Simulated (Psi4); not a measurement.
# CH2BrI (SMILES BrCI) at MP2/def2-SVP (core potential)

What is the energy change on altering one bond length of CH2BrI at MP2/def2-SVP (core potential)? 

Program for the calculation: Psi4 1.11.

3 further runs of the same task are left out: 3 set aside as unsound or not needed.

## Step 1: The system as given

CH2BrI: 5 atoms, total charge 0, spin state singlet. As SMILES, `BrCI`. The shape is that of a PBE0-D4/def2-TZVP optimisation.

Bond lengths: Br1–C2 1.920 Å, C2–I3 2.126 Å, C2–H4 1.084 Å, C2–H5 1.084 Å. Angles: Br1–C2–I3 114.5°, Br1–C2–H4 108.0°, Br1–C2–H5 108.0°, I3–C2–H4 107.3°, I3–C2–H5 107.3°, H4–C2–H5 111.8°.

## Step 2: A single-point energy at MP2/def2-SVP (core potential)

Input file ch2bri.xyz:

```xyz
5
CH2BrI
Br    -1.807600    -0.091200     0.355300
C      0.027600     0.081600    -0.181200
I      1.424400    -0.779400     1.170600
H      0.257900     1.138200    -0.252900
H      0.147500    -0.422800    -1.133000
```

Input file run_ase.py:

```python
import numpy as np
from ase.calculators.psi4 import Psi4
from ase.io import read

a = read('ch2bri.xyz')
calc = Psi4(atoms=a, method='mp2', basis='def2-SVP', memory='1600MB', num_threads=1, charge=0, multiplicity=1, label='psi4-calc')
calc.psi4.set_options({'puream': True, 'e_convergence': 1e-09, 'd_convergence': 1e-08, 'scf_type': 'pk', 'num_frozen_docc': 14, 'mp2_type': 'conv'})
a.calc = calc

print(f'energy: {a.get_potential_energy():.6f} eV')
```

Started as:

```sh
$ python run_ase.py
```

psi4-calc.dat:

```text
[...]
    !!!  WARNING: ECP capability is in beta. Please check occupations closely.  !!!
[...]
  Running in c1 symmetry.
[...]
  Nuclear repulsion =  262.313269039870079
[...]
  Multiplicity = 1
[...]
  Nalpha       = 34
  Nbeta        = 34
[...]
    Number of basis functions: 82
[...]
   @RHF iter   1: -2907.49800413514549   -5.06255e+00   1.31136e-02 DIIS/ADIIS
[...]
   @RHF iter  12: -2907.73878512798774   -1.27329e-11   7.96097e-09 DIIS
[...]
    Orbital Energies [Eh]
    ---------------------
    Doubly Occupied:
       1A   -489.980849     2A    -65.149507     3A    -58.521595
       4A    -58.519849     5A    -58.519816     6A    -11.346542
       7A     -9.841287     8A     -7.744916     9A     -7.458365
      10A     -7.448666    11A     -7.448482    12A     -5.602253
      13A     -5.588791    14A     -5.588590    15A     -3.201076
      16A     -3.196789    17A     -3.196581    18A     -3.185935
      19A     -3.185935    20A     -2.297938    21A     -2.292053
      22A     -2.291845    23A     -2.277995    24A     -2.277995
      25A     -1.087513    26A     -0.946863    27A     -0.837441
      28A     -0.655763    29A     -0.560220    30A     -0.511986
      31A     -0.418708    32A     -0.410227    33A     -0.375902
      34A     -0.371214
[...]
  @RHF Final Energy: -2907.73878512798774
   => Energetics <=
    Nuclear Repulsion Energy =            262.3132690398700788
    One-Electron Energy =               -4675.4251332479616394
    Two-Electron Energy =                1505.3730790801046169
    Total Energy =                      -2907.7387851279872848
[...]
 Multipole Moments:
 ------------------------------------------------------------------------------------
     Multipole            Electronic (a.u.)      Nuclear  (a.u.)        Total (a.u.)
 ------------------------------------------------------------------------------------
 L = 1.  Multiply by 2.5417464519 to convert [e a0] to [Debye]
 Dipole X            :         74.1492715          -73.8919150            0.2573566
 Dipole Y            :        -20.2071969           20.4521528            0.2449559
 Dipole Z            :         26.5406802          -27.0074139           -0.4667337
 Magnitude           :                                                    0.5865801
[...]
	SCS-MP2 Total Energy (a.u.)        : -2908.20776373650051
	SOS-MP2 Total Energy (a.u.)        : -2908.15958337778056
	SCSN-MP2 Total Energy (a.u.)       : -2907.99317742202902
[...]
	SOS-PI-MP2 Total Energy (a.u.)     : -2908.22971641941240
[...]
	MP2 Total Energy (a.u.)            : -2908.23399141230811
[...]
```

On the terminal:

```text
energy: -79137.077790 eV
```

It took 5.1 s on 1 thread of Intel Xeon Platinum 8488C (Sapphire Rapids), shared host; peak memory 0.39 GiB.

## Step 3: The distorted shape

Input file ch2bri.in:

```
memory 1600 MB

molecule {
  0 1
  Br
  C 1 R2
  I 2 R3 1 A3
  H 2 R4 1 A4 3 D4
  H 2 R5 1 A5 3 D5

  R2 = 1.919805
  R3 = 2.125967
  A3 = 114.45125
  R4 = 2.3843
  A4 = 108.02138
  D4 = -119.42952
  R5 = 1.083844
  A5 = 108.01528
  D5 = 119.42077
  symmetry c1
}

set {
  basis def2-SVP
  puream true
  e_convergence 1e-09
  d_convergence 1e-08
  scf_type pk
  num_frozen_docc 14
  mp2_type conv
}

energy('mp2')
print_variables()
```

Started as:

```sh
$ psi4 -n 1 ch2bri.in ch2bri.out
```

ch2bri.out:

```text
[...]
    !!!  WARNING: ECP capability is in beta. Please check occupations closely.  !!!
[...]
  Running in c1 symmetry.
[...]
  Nuclear repulsion =  257.092481386717338
[...]
  Multiplicity = 1
[...]
  Nalpha       = 34
  Nbeta        = 34
[...]
    Number of basis functions: 82
[...]
   @RHF iter   1: -2907.24152599148920   -5.21202e+00   1.32777e-02 ADIIS/DIIS
[...]
   @RHF iter  13: -2907.52797837607295   -1.45519e-11   7.34273e-09 DIIS
[...]
    Orbital Energies [Eh]
    ---------------------
    Doubly Occupied:
       1A   -490.000277     2A    -65.168621     3A    -58.540721
       4A    -58.538965     5A    -58.538849     6A    -11.407954
       7A     -9.860228     8A     -7.760718     9A     -7.477270
      10A     -7.467572    11A     -7.467060    12A     -5.618423
      13A     -5.604419    14A     -5.603988    15A     -3.220127
      16A     -3.215976    17A     -3.215314    18A     -3.204628
      19A     -3.204618    20A     -2.314145    21A     -2.308148
      22A     -2.307675    23A     -2.293236    24A     -2.293229
      25A     -1.088172    26A     -0.950209    27A     -0.821028
      28A     -0.599449    29A     -0.526013    30A     -0.485995
      31A     -0.426691    32A     -0.398863    33A     -0.383445
      34A     -0.328779
[...]
  @RHF Final Energy: -2907.52797837607295
   => Energetics <=
    Nuclear Repulsion Energy =            257.0924813867173384
    One-Electron Energy =               -4663.9593174880801598
    Two-Electron Energy =                1499.3388577252894720
    Total Energy =                      -2907.5279783760729515
[...]
 Multipole Moments:
 ------------------------------------------------------------------------------------
     Multipole            Electronic (a.u.)      Nuclear  (a.u.)        Total (a.u.)
 ------------------------------------------------------------------------------------
 L = 1.  Multiply by 2.5417464519 to convert [e a0] to [Debye]
 Dipole X            :          1.8526956           -1.4007368            0.4519588
 Dipole Y            :        -54.3419899           54.2363690           -0.1056208
 Dipole Z            :         60.8439546          -60.7239810            0.1199737
 Magnitude           :                                                    0.4793915
[...]
	SCS-MP2 Total Energy (a.u.)        : -2908.03465091173621
	SOS-MP2 Total Energy (a.u.)        : -2907.98489711369348
	SCSN-MP2 Total Energy (a.u.)       : -2907.79067842973700
[...]
	SOS-PI-MP2 Total Energy (a.u.)     : -2908.06105023662985
[...]
	MP2 Total Energy (a.u.)            : -2908.05800538488347
[...]
```

Run time: 4.8 s. Hardware: 1 thread of Intel Xeon Platinum 8488C (Sapphire Rapids), shared host; peak memory 0.38 GiB.

## Step 4: Outcome

Level: MP2/def2-SVP (core potential), 14 core orbitals frozen.

| quantity | value |
| --- | --- |
| first shape: total energy | -2908.23399 Eh |
| first shape: HOMO energy (Hartree–Fock orbitals) | -10.10 eV |
| first shape: LUMO energy (Hartree–Fock orbitals) | 2.16 eV |
| first shape: HOMO–LUMO gap (Hartree–Fock orbitals) | 12.26 eV |
| first shape: correlation energy (14 core orbitals frozen) | -495.2 mEh |
| distorted shape: total energy | -2908.05801 Eh |
| distorted shape: HOMO energy (Hartree–Fock orbitals) | -8.95 eV |
| distorted shape: LUMO energy (Hartree–Fock orbitals) | -0.75 eV |
| distorted shape: HOMO–LUMO gap (Hartree–Fock orbitals) | 8.19 eV |
| distorted shape: correlation energy (14 core orbitals frozen) | -530.0 mEh |
| energy change with the C2–H4 bond stretched from 1.084 to 2.384 Å | 4.789 eV |

In words: One bond (distorted shape) is far stretched, which a spin-restricted single reference describes badly; perturbation theory on it can break down and give far too much correlation. With the C2–H4 bond stretched from 1.084 to 2.384 Å the energy rises by 4.79 eV (462 kJ/mol). The first shape isn't relaxed at this level, so the change isn't measured from a minimum. A restricted reference can't describe the breaking bond well at this length.
